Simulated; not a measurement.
# ThGe2 (MoSi2 type): from the first guess to the electronic structure, part 2 of 3

Task: find the zero-pressure cell of ThGe2 (MoSi2 type) and describe its electrons. This structure was made by substitution into a known type, so it needn't be the compound's stable form.

DFT LDA, scalar-relativistic, plane waves, PAW. The steps go on from the part before.

**4. Next volume: 25.820 Å³/atom, shape and atoms relaxed (LDA, 6×6×6 mesh)**

Contents of input.yaml:

```yaml
crystal:
  lattice:
    - [-2.1652577276, 2.1652577276, 4.1304162582]
    - [2.1652577276, -2.1652577276, 4.1304162582]
    - [2.1652577276, 2.1652577276, -4.1304162582]
  atoms:
    - { symbol: Th, position: [0.0, 0.0, 0.0] }
    - { symbol: Ge, position: [0.3591325592, 0.3591325592, 0.0] }
    - { symbol: Ge, position: [0.6408674408, 0.6408674408, 0.0] }
basis:
  ecutwfc: 420
  ecutrho_ratio: 4
kpoints:
  mp_grid: { grid: [6, 6, 6] }
hamiltonian:
  xc: lda
scf:
  occupations: { method: gaussian, width: 0.05 }
output:
  forces: true
  stress: true
  eigenvalues: true
relax:
  f_tol: 0.04
  max_steps: 40
  cell: { stress_tol: 0.4, fix: [volume] }
```

The run is started by

```bash
> dft run input.yaml --threads 4 --pin off --max-ram 4096MiB --backend cpu --events-out ev --progress --plain --runs-dir out
```

The program printed:

```text
Warning: RAYON_NUM_THREADS=4 ignored (pool sized by the plan → 4); use --threads N
Engine: dft, x86_64-unknown-linux-gnu
Pseudopotentials: kind: paw
Pseudopotential: Th, paw, valence charge 12, recommended cutoff 420 eV (normal), Th.paw
Pseudopotential: Ge, paw, valence charge 14, recommended cutoff 420 eV (normal), Ge.paw
Functional definition: SPW92
  exchange = slater_x
  correlation = pw_c
Crystal: 3 atoms, lattice volume = 77.459 Å³
Basis set: ecut = 420 eV, 1541 PW (Γ)
Bands: 24, of which v1, the nominal top of the filled ones, is band 20 counted from 1 (19 counted from 0)
Symmetry: 16 space group operations
Space group: I4/mmm (ITA 139), of the structure as read, at distance tolerance 4.3e-5 Å
k-points: 30 of 216
Non-local potential: Th, projectors of the file, l = 0: 3, l = 1: 2, l = 2: 2, l = 3: 3
Non-local potential: Ge, projectors of the file, l = 0: 2, l = 1: 2, l = 2: 3, l = 3: 1
PAW form: soft (Blöchl's): semilocal exchange-correlation on the pseudo side does not see the compensation charge
PAW frozen core: Th, regenerated for the run's functional, and the local potential with it (the file was generated under x = pbe(κ = 0.804, μ = 0.2195149727645171), c = pbe(β = 0.06672455060314922))
PAW frozen core: Ge, regenerated for the run's functional, and the local potential with it (the file was generated under x = pbe(κ = 0.804, μ = 0.2195149727645171), c = pbe(β = 0.06672455060314922))
PAW one-centre angular grid: Th, 590 points (default); XC on 64 Gauss nodes
PAW one-centre angular grid: Ge, 590 points (default); XC on 64 Gauss nodes
Initial density: superposition of atomic densities (neutral atoms: chi_scale 0, normalization atom), corrected by the library's trained network
Initial wavefunctions: pseudopotential atomic-orbital guess
Functional: x = slater, c = lda
SCF iter   1: F=—  HF=-21304.726793 eV  |F-HF|=—  |Δ(HF+E_count)|=         —  Δρ=5.71e-3  dr2=1.98e-2  ethr=1.77e-3  ⟨swp⟩=4.2  Hψ=2704  notcnv=0
preconditioner: auto → none  [insulator: Δε(μ)=0.106 eV  Ē_g=18.072 eV  σ=0.050 eV  W_gap=0.55  n_scr=14 (ndim 8)  ℏωp=26.0 eV  f_vac=0.000  D(μ)=1.84/eV (n_scr^D=14)  ε∞_Penn≈3.1]
SCF iter   2: F=—  HF=-21304.718407 eV  |F-HF|=—  |Δ(HF+E_count)|=   8.39e-3  Δρ=2.37e-3  dr2=2.27e-3  ethr=4.95e-5  ⟨swp⟩=2.0  Hψ=1243  notcnv=0  defer=4
SCF iter   3: F=—  HF=-21304.718320 eV  |F-HF|=—  |Δ(HF+E_count)|=   8.62e-5  Δρ=8.44e-4  dr2=1.13e-3  ethr=5.68e-6  ⟨swp⟩=2.1  Hψ=1437  notcnv=0  defer=4
SCF iter   4: F=—  HF=-21304.718015 eV  |F-HF|=—  |Δ(HF+E_count)|=   3.05e-4  Δρ=3.41e-4  dr2=7.45e-5  ethr=2.83e-6  ⟨swp⟩=2.7  Hψ=1304  notcnv=0  defer=4
SCF iter   5: F=—  HF=-21304.718018 eV  |F-HF|=—  |Δ(HF+E_count)|=   3.30e-6  Δρ=1.01e-4  dr2=4.05e-6  ethr=1.86e-7  ⟨swp⟩=2.0  Hψ=859  notcnv=0  defer=4
SCF iter   6: F=—  HF=-21304.718018 eV  |F-HF|=—  |Δ(HF+E_count)|=   2.78e-7  Δρ=1.99e-5  dr2=1.40e-7  ethr=1.01e-8  ⟨swp⟩=2.0  Hψ=1288  notcnv=0  defer=4
SCF iter   7: F=-21304.718018 eV  HF=-21304.718018 eV  |F-HF|=5.10e-9  |Δ(HF+E_count)|=   5.05e-8  Δρ=2.81e-6  dr2=5.46e-9  ethr=2.50e-10  ⟨swp⟩=5.5  Hψ=3034  notcnv=0
SCF 1 converged in 7 iterations: F = -21304.718018 eV  dr2 = 5.46e-9
relax step   1: F+E_penalty+E_count = -21304.71801812 eV  Δ(F+E_penalty+E_count) = +0.000e0 eV  max|allowed force component| = 2.194e-1 eV/Å  Δτ_max = 0.0000 Å  P = -5.991 GPa  Ω = 77.459 Å³  fix = [volume]  reactions: volume -5.991 GPa  (7 SCF iters, dr2 threshold 1.00e-7 eV, accepted)
[... 12 lines left out ...]
relax step   2: F+E_penalty+E_count = -21304.72198590 eV  Δ(F+E_penalty+E_count) = -3.968e-3 eV  max|allowed force component| = 1.128e-1 eV/Å  Δτ_max = 0.0011 Å  P = -6.363 GPa  Ω = 77.459 Å³  energy of the carried Pulay correction = -5.747e-18 eV  fix = [volume]  reactions: volume -6.363 GPa  (6 SCF iters, dr2 threshold 3.00e-7 eV, accepted)
[... 8 lines left out ...]
relax step   3: F+E_penalty+E_count = -21304.72274289 eV  Δ(F+E_penalty+E_count) = -7.570e-4 eV  max|allowed force component| = 6.514e-3 eV/Å  Δτ_max = 0.0060 Å  P = -6.404 GPa  Ω = 77.459 Å³  energy of the carried Pulay correction = +3.832e-18 eV  fix = [volume]  reactions: volume -6.404 GPa  (5 SCF iters, dr2 threshold 3.00e-7 eV, accepted)
[... 9 lines left out ...]
relax step   4: F+E_penalty+E_count = -21304.72275362 eV  Δ(F+E_penalty+E_count) = -1.072e-5 eV  max|allowed force component| = 6.540e-3 eV/Å  Δτ_max = 0.0000 Å  P = -6.404 GPa  Ω = 77.459 Å³  fix = [volume]  reactions: volume -6.404 GPa  stress off target by 6.01e-3 GPa on what of the cell is left free  SCF on the basis re-selected at this cell (its energy is not comparable with the rows above)  (5 SCF iters)
basis re-selected at this cell: Δ(F+E_penalty+E_count) = -1.072e-5 eV, ΔP = -0.000 GPa vs the last step (what re-selecting the basis moved, of the pressure what is left beyond the Pulay correction that the steps carried, after the strain that the cell walked since its last selection, with what the two solves' SCF thresholds leave and, on support functions, any second-order correction that the steps lacked; it is no measure of the basis error at this ecutwfc). This SCF's stress stands 6.01e-3 GPa from its target on what of the cell is left free (relax.cell.stress_tol is 4.00e-1 GPa) and its largest allowed force component is 6.54e-3 eV/Å (relax.f_tol is 4.00e-2 eV/Å): within both
SCF converged after 5 iterations
Free energy (F): -21304.722754 eV
Harris-Foulkes:  -21304.722754 eV  (|F-HF|=1.67e-10)
Internal energy: -21304.720251 eV  (E = F + TS)
E sigma→0 (E₀):  -21304.721503 eV
Entropy (-TS):   -0.002502 eV (-0.834 meV/atom)
Fermi energy:    11.151985 eV
--- Per-component energies (eV) ---
  E_band       = -271.970075
  E_kinetic    = 446.244438
  E_local      = -5242.394869  (includes V_loc(G=0)·N_el)
  E_nonlocal   = 1002.114887
  E_hartree    = 2253.835695
  E_xc         = -535.802949
  E_vxc        = -307.909276  (∫ρ·V_xc dr)
  E_paw        = -15569.879815  (= ΣΔE_a)
  E_vpaw       = -677.697448  (= ΣTr[D̂ρ^β])
  E_aug_tail   = 0.000512  (compensation charges beyond the density's cutoff)
  E_ewald      = -3662.895682
  E_core_change = 4.057531  (= ΣΔE_core)
  E_smearing   = -0.002502  (= −TS)
  E_closure    = -0.000000  (closes the sum)
  Σ components = -21304.722754   (vs F -21304.722754, Δ=0.00e0)
--- Forces (eV/Å), atoms counted from 1 ---
  atom   1  Th     0.00000000     0.00000000    -0.00000000
  atom   2  Ge     0.00000000    -0.00000000     0.00653996
  atom   3  Ge     0.00000000     0.00000000    -0.00653996
  max |Σ_I F_I| component: 2.78e-17 eV/Å
--- Stress (GPa, compression-positive) ---
       -6.401429       0.000000       0.000000
        0.000000      -6.401429       0.000000
        0.000000       0.000000      -6.410446
  P = ⅓ Tr σ = -6.4044 GPa (-64.044 kbar)
--- Band table (eV; the first three rows and the last of 30) ---
  k-point 0: bands = ["-28.8327", "-13.2070", "-13.0738", "-13.0738", "-13.0365", "-13.0145", "-13.0048", "-13.0046", "-12.9484", "-12.9484", "-12.9066", "-6.6589", "-6.5067", "-6.5067", "0.4369", "5.9641", "7.2276", "9.8934", "9.8934", "10.7847", "10.9056", "10.9056", "12.3954", "13.1201"]
  k-point 1: bands = ["-28.8291", "-13.2076", "-13.0751", "-13.0742", "-13.0355", "-13.0144", "-13.0071", "-13.0030", "-12.9487", "-12.9459", "-12.9038", "-6.6684", "-6.6076", "-6.5624", "0.8868", "5.5979", "7.3976", "9.1151", "9.1739", "10.3003", "11.0493", "11.9696", "12.8525", "13.0673"]
  k-point 2: bands = ["-28.8220", "-13.2085", "-13.0785", "-13.0749", "-13.0323", "-13.0143", "-13.0121", "-12.9996", "-12.9494", "-12.9414", "-12.8987", "-6.7422", "-6.6872", "-6.6724", "1.4078", "5.2754", "7.2858", "8.2617", "9.0844", "10.4364", "12.1514", "12.6790", "12.8009", "12.9366"]
  k-point 29: bands = ["-28.8304", "-13.2122", "-13.0792", "-13.0792", "-13.0226", "-13.0224", "-13.0184", "-12.9970", "-12.9400", "-12.9400", "-12.8911", "-6.8847", "-6.5407", "-6.5407", "1.4565", "3.9952", "9.6635", "9.8584", "9.8584", "10.1602", "12.4978", "12.8081", "12.8081", "12.9206"]
--- Relaxed structure (3 steps of the walk, 3 accepted, 1 SCFs on fresh bases) ---
  F+E_penalty+E_count = -21304.72275362 eV   max|allowed force component| = 6.540e-3 eV/Å   (the final SCF, on the basis selected at the relaxed cell)
  cell:  # Å, volume = 77.4592 Å³
    - [-2.1583406427966745, 2.1583406427966745, 4.156933129972352]
    - [2.1583406427966745, -2.1583406427966745, 4.156933129972352]
    - [2.1583406427966745, 2.1583406427966745, -4.156933129972352]
  atoms:
    - { symbol: Th, position: [-3.499896393680472e-20, -3.499896393680479e-20, 3.56714189232527e-35] }
    - { symbol: Ge, position: [0.35827338614387305, 0.35827338614387305, 1.830274347940915e-35] }
    - { symbol: Ge, position: [0.6417266138561268, 0.6417266138561268, 2.1679745934622214e-35] }
```

Run time: 4.2 s. Hardware: 4 threads of an x86-64 CPU, shared host; peak memory 0.48 GiB.

Step by step:

```
step  energy from step 1 (meV/atom)  largest force component (eV/Å)  pressure (GPa)  volume (Å³/atom)
   1                            0.0                           0.219           -5.99            25.820
   2                           -1.3                           0.113           -6.36            25.820
   3                           -1.6                           0.007           -6.40            25.820
   4                           -1.6                           0.007           -6.40            25.820
```

Step 1 is the start. Step 4 repeats the geometry before it on a plane-wave basis chosen anew for the final cell, which leaves the energy as it was. The run keeps the 16 symmetry operations that it found, so it can't reach a distortion that breaks them.

In short: volume 25.820 Å³/atom, pressure -6.40 GPa, metallic.

**5. Volume 24.529 Å³/atom, shape and atoms relaxed (LDA, 6×6×6 mesh)**

Contents of input.yaml:

```yaml
crystal:
  lattice:
    - [-2.1217515295, 2.1217515295, 4.0864630224]
    - [2.1217515295, -2.1217515295, 4.0864630224]
    - [2.1217515295, 2.1217515295, -4.0864630224]
  atoms:
    - { symbol: Th, position: [0.0, 0.0, 0.0] }
    - { symbol: Ge, position: [0.3582733861, 0.3582733861, 0.0] }
    - { symbol: Ge, position: [0.6417266139, 0.6417266139, 0.0] }
basis:
  ecutwfc: 420
  ecutrho_ratio: 4
kpoints:
  mp_grid: { grid: [6, 6, 6] }
hamiltonian:
  xc: lda
scf:
  occupations: { method: gaussian, width: 0.05 }
output:
  forces: true
  stress: true
  eigenvalues: true
relax:
  f_tol: 0.04
  max_steps: 40
  cell: { stress_tol: 0.4, fix: [volume] }
```

The run is started by

```bash
> dft run input.yaml --threads 4 --pin off --max-ram 4096MiB --backend cpu --events-out ev --progress --plain --runs-dir out
```

The program printed:

```text
Warning: RAYON_NUM_THREADS=4 ignored (pool sized by the plan → 4); use --threads N
[... 7 set-up lines as earlier in the session ...]
Crystal: 3 atoms, lattice volume = 73.586 Å³
Basis set: ecut = 420 eV, 1437 PW (Γ)
Bands: 24, of which v1, the nominal top of the filled ones, is band 20 counted from 1 (19 counted from 0)
[... 1 set-up line as earlier in the session ...]
Space group: I4/mmm (ITA 139), of the structure as read, at distance tolerance 4.2e-5 Å
k-points: 30 of 216
[... 10 set-up lines as earlier in the session ...]
SCF iter   1: F=—  HF=-21304.844884 eV  |F-HF|=—  |Δ(HF+E_count)|=         —  Δρ=5.98e-3  dr2=2.11e-2  ethr=1.77e-3  ⟨swp⟩=4.4  Hψ=2734  notcnv=0
preconditioner: auto → none  [insulator: Δε(μ)=0.063 eV  Ē_g=18.173 eV  σ=0.050 eV  W_gap=0.56  n_scr=14 (ndim 8)  ℏωp=26.7 eV  f_vac=0.000  D(μ)=1.41/eV (n_scr^D=10)  ε∞_Penn≈3.2]
SCF iter   2: F=—  HF=-21304.835799 eV  |F-HF|=—  |Δ(HF+E_count)|=   9.09e-3  Δρ=2.46e-3  dr2=2.56e-3  ethr=5.29e-5  ⟨swp⟩=2.0  Hψ=1242  notcnv=0  defer=4
SCF iter   3: F=—  HF=-21304.835641 eV  |F-HF|=—  |Δ(HF+E_count)|=   1.58e-4  Δρ=8.98e-4  dr2=1.25e-3  ethr=6.39e-6  ⟨swp⟩=2.2  Hψ=1438  notcnv=0  defer=4
SCF iter   4: F=—  HF=-21304.835294 eV  |F-HF|=—  |Δ(HF+E_count)|=   3.47e-4  Δρ=3.32e-4  dr2=5.59e-5  ethr=3.13e-6  ⟨swp⟩=2.2  Hψ=1118  notcnv=0  defer=4
SCF iter   5: F=—  HF=-21304.835298 eV  |F-HF|=—  |Δ(HF+E_count)|=   3.78e-6  Δρ=7.76e-5  dr2=2.70e-6  ethr=1.40e-7  ⟨swp⟩=2.0  Hψ=855  notcnv=0  defer=4
SCF iter   6: F=-21304.835297 eV  HF=-21304.835297 eV  |F-HF|=1.75e-8  |Δ(HF+E_count)|=   3.28e-7  Δρ=1.58e-5  dr2=9.02e-8  ethr=2.50e-10  ⟨swp⟩=5.0  Hψ=4014  notcnv=0
SCF 1 converged in 6 iterations: F = -21304.835297 eV  dr2 = 9.02e-8
relax step   1: F+E_penalty+E_count = -21304.83529732 eV  Δ(F+E_penalty+E_count) = +0.000e0 eV  max|allowed force component| = 2.317e-1 eV/Å  Δτ_max = 0.0000 Å  P = -2.725 GPa  Ω = 73.586 Å³  fix = [volume]  reactions: volume -2.725 GPa  (6 SCF iters, dr2 threshold 1.00e-7 eV, accepted)
[... 12 lines left out ...]
relax step   2: F+E_penalty+E_count = -21304.83930167 eV  Δ(F+E_penalty+E_count) = -4.004e-3 eV  max|allowed force component| = 1.312e-1 eV/Å  Δτ_max = 0.0009 Å  P = -3.120 GPa  Ω = 73.586 Å³  energy of the carried Pulay correction = -6.305e-18 eV  fix = [volume]  reactions: volume -3.120 GPa  (6 SCF iters, dr2 threshold 3.00e-7 eV, accepted)
[... 9 lines left out ...]
relax step   3: F+E_penalty+E_count = -21304.84028615 eV  Δ(F+E_penalty+E_count) = -9.845e-4 eV  max|allowed force component| = 1.030e-2 eV/Å  Δτ_max = 0.0066 Å  P = -3.174 GPa  Ω = 73.586 Å³  energy of the carried Pulay correction = -2.102e-18 eV  fix = [volume]  reactions: volume -3.174 GPa  (5 SCF iters, dr2 threshold 3.00e-7 eV, accepted)
[... 8 lines left out ...]
relax step   4: F+E_penalty+E_count = -21304.84029497 eV  Δ(F+E_penalty+E_count) = -8.817e-6 eV  max|allowed force component| = 1.032e-2 eV/Å  Δτ_max = 0.0000 Å  P = -3.174 GPa  Ω = 73.586 Å³  fix = [volume]  reactions: volume -3.174 GPa  stress off target by 9.29e-3 GPa on what of the cell is left free  SCF on the basis re-selected at this cell (its energy is not comparable with the rows above)  (4 SCF iters)
basis re-selected at this cell: Δ(F+E_penalty+E_count) = -8.817e-6 eV, ΔP = -0.000 GPa vs the last step (what re-selecting the basis moved, of the pressure what is left beyond the Pulay correction that the steps carried, after the strain that the cell walked since its last selection, with what the two solves' SCF thresholds leave and, on support functions, any second-order correction that the steps lacked; it is no measure of the basis error at this ecutwfc). This SCF's stress stands 9.29e-3 GPa from its target on what of the cell is left free (relax.cell.stress_tol is 4.00e-1 GPa) and its largest allowed force component is 1.03e-2 eV/Å (relax.f_tol is 4.00e-2 eV/Å): within both
SCF converged after 4 iterations
Free energy (F): -21304.840295 eV
Harris-Foulkes:  -21304.840295 eV  (|F-HF|=2.11e-10)
Internal energy: -21304.837881 eV  (E = F + TS)
E sigma→0 (E₀):  -21304.839088 eV
Entropy (-TS):   -0.002414 eV (-0.805 meV/atom)
Fermi energy:    11.862828 eV
--- Per-component energies (eV) ---
  E_band       = -242.377755
  E_kinetic    = 449.054199
  E_local      = -5133.498634  (includes V_loc(G=0)·N_el)
  E_nonlocal   = 1002.570875
  E_hartree    = 2213.556706
  E_xc         = -537.218182
  E_vxc        = -309.732512  (∫ρ·V_xc dr)
  E_paw        = -15570.022317  (= ΣΔE_a)
  E_vpaw       = -677.885624  (= ΣTr[D̂ρ^β])
  E_aug_tail   = 0.000600  (compensation charges beyond the density's cutoff)
  E_ewald      = -3733.338660
  E_core_change = 4.057531  (= ΣΔE_core)
  E_smearing   = -0.002414  (= −TS)
  E_closure    = -0.000000  (closes the sum)
  Σ components = -21304.840295   (vs F -21304.840295, Δ=0.00e0)
--- Forces (eV/Å), atoms counted from 1 ---
  atom   1  Th     0.00000000    -0.00000000     0.00000000
  atom   2  Ge     0.00000000     0.00000000     0.01032050
  atom   3  Ge    -0.00000000     0.00000000    -0.01032050
  max |Σ_I F_I| component: 9.71e-17 eV/Å
--- Stress (GPa, compression-positive) ---
       -3.169440       0.000000       0.000000
        0.000000      -3.169440       0.000000
        0.000000      -0.000000      -3.183376
  P = ⅓ Tr σ = -3.1741 GPa (-31.741 kbar)
--- Band table (eV; the first three rows and the last of 30) ---
  k-point 0: bands = ["-27.9235", "-12.4842", "-12.3461", "-12.3461", "-12.3047", "-12.2788", "-12.2701", "-12.2686", "-12.2161", "-12.2161", "-12.1783", "-5.8098", "-5.6168", "-5.6168", "0.9691", "6.7351", "7.7715", "10.5312", "10.5312", "11.4297", "11.6991", "11.6991", "13.1703", "14.0188"]
  k-point 1: bands = ["-27.9186", "-12.4849", "-12.3476", "-12.3466", "-12.3035", "-12.2787", "-12.2719", "-12.2679", "-12.2165", "-12.2130", "-12.1746", "-5.8209", "-5.7484", "-5.6867", "1.4842", "6.3224", "7.9737", "9.7519", "9.8056", "11.0393", "11.7787", "12.7444", "13.7063", "13.9701"]
  k-point 2: bands = ["-27.9088", "-12.4861", "-12.3517", "-12.3475", "-12.2996", "-12.2785", "-12.2783", "-12.2635", "-12.2174", "-12.2076", "-12.1679", "-5.9153", "-5.8429", "-5.8240", "2.0513", "5.9903", "7.8683", "8.7795", "9.8057", "11.2552", "12.8807", "13.5120", "13.6653", "13.7808"]
  k-point 29: bands = ["-27.9205", "-12.4908", "-12.3525", "-12.3525", "-12.2888", "-12.2876", "-12.2856", "-12.2603", "-12.2058", "-12.2058", "-12.1583", "-6.0954", "-5.6590", "-5.6590", "2.0684", "4.6691", "10.4888", "10.6070", "10.6070", "10.7805", "13.3051", "13.6590", "13.6590", "13.7788"]
--- Relaxed structure (3 steps of the walk, 3 accepted, 1 SCFs on fresh bases) ---
  F+E_penalty+E_count = -21304.84029497 eV   max|allowed force component| = 1.032e-2 eV/Å   (the final SCF, on the basis selected at the relaxed cell)
  cell:  # Å, volume = 73.5862 Å³
    - [-2.114913515946549, 2.114913515946549, 4.112930736507731]
    - [2.114913515946549, -2.114913515946549, 4.112930736507731]
    - [2.114913515946549, 2.114913515946549, -4.112930736507731]
  atoms:
    - { symbol: Th, position: [3.095348049481541e-20, 3.095348049481477e-20, -3.779160135823574e-34] }
    - { symbol: Ge, position: [0.35735100046054535, 0.35735100046054535, -1.0467095262213893e-34] }
    - { symbol: Ge, position: [0.6426489995394549, 0.6426489995394549, -1.1683641854094408e-34] }
```

Run time: 4.3 s. Hardware: 4 threads of an x86-64 CPU, shared host; peak memory 0.49 GiB.

Relaxation path:

```
step  energy from step 1 (meV/atom)  largest force component (eV/Å)  pressure (GPa)  volume (Å³/atom)
   1                            0.0                           0.232           -2.72            24.529
   2                           -1.3                           0.131           -3.12            24.529
   3                           -1.7                           0.010           -3.17            24.529
   4                           -1.7                           0.010           -3.17            24.529
```

Step 1 is the start. Step 4 repeats the geometry before it on a plane-wave basis chosen anew for the final cell, which leaves the energy as it was.

This gives: volume 24.529 Å³/atom, pressure -3.17 GPa, no gap.

**6. Volume 23.544 Å³/atom, shape and atoms relaxed (LDA, 6×6×6 mesh)**

Contents of input.yaml:

```yaml
crystal:
  lattice:
    - [-2.0862178164, 2.0862178164, 4.057125417]
    - [2.0862178164, -2.0862178164, 4.057125417]
    - [2.0862178164, 2.0862178164, -4.057125417]
  atoms:
    - { symbol: Th, position: [0.0, 0.0, 0.0] }
    - { symbol: Ge, position: [0.3573510005, 0.3573510005, 0.0] }
    - { symbol: Ge, position: [0.6426489995, 0.6426489995, 0.0] }
basis:
  ecutwfc: 420
  ecutrho_ratio: 4
kpoints:
  mp_grid: { grid: [6, 6, 6] }
hamiltonian:
  xc: lda
scf:
  occupations: { method: gaussian, width: 0.05 }
output:
  forces: true
  stress: true
  eigenvalues: true
relax:
  f_tol: 0.04
  max_steps: 40
  cell: { stress_tol: 0.4, fix: [volume] }
```

The run is started by

```bash
> dft run input.yaml --threads 4 --pin off --max-ram 4096MiB --backend cpu --events-out ev --progress --plain --runs-dir out
```

The program printed, cut to the lines that bear on the results:

```text
Warning: RAYON_NUM_THREADS=4 ignored (pool sized by the plan → 4); use --threads N
[...]
[... 4 set-up lines as earlier in the session ...]
[...]
Crystal: 3 atoms, lattice volume = 70.631 Å³
Basis set: ecut = 420 eV, 1361 PW (Γ)
[...]
  cell:  # Å, volume = 70.6314 Å³
    - [-2.0810200571327555, 2.0810200571327555, 4.0774176740012305]
    - [2.0810200571327555, -2.0810200571327555, 4.0774176740012305]
    - [2.0810200571327555, 2.0810200571327555, -4.0774176740012305]
  atoms:
    - { symbol: Th, position: [2.6723407857753788e-20, 2.6723407857753668e-20, -1.4472584787154216e-34] }
    - { symbol: Ge, position: [0.3565080774389553, 0.3565080774389553, 6.607970990484628e-35] }
    - { symbol: Ge, position: [0.6434919225610448, 0.6434919225610448, 2.2584317070193074e-35] }
```

It took 4.8 s on 4 threads of an x86-64 CPU, shared host; peak memory 0.48 GiB.

Relaxation path:

```
step  energy from step 1 (meV/atom)  largest force component (eV/Å)  pressure (GPa)  volume (Å³/atom)
   1                            0.0                           0.187            0.38            23.544
   2                           -0.8                           0.115            0.06            23.544
   3                           -1.0                           0.010           -0.02            23.544
   4                           -1.1                           0.010           -0.02            23.544
```

Step 1 is the start. Step 4 repeats the geometry before it on a plane-wave basis chosen anew for the final cell, which leaves the energy as it was. The run keeps the 16 symmetry operations that it found, so it can't reach a distortion that breaks them.

In short: volume 23.544 Å³/atom, pressure -0.02 GPa, a metal on this mesh.

(Part 2 of 3 ends here.)
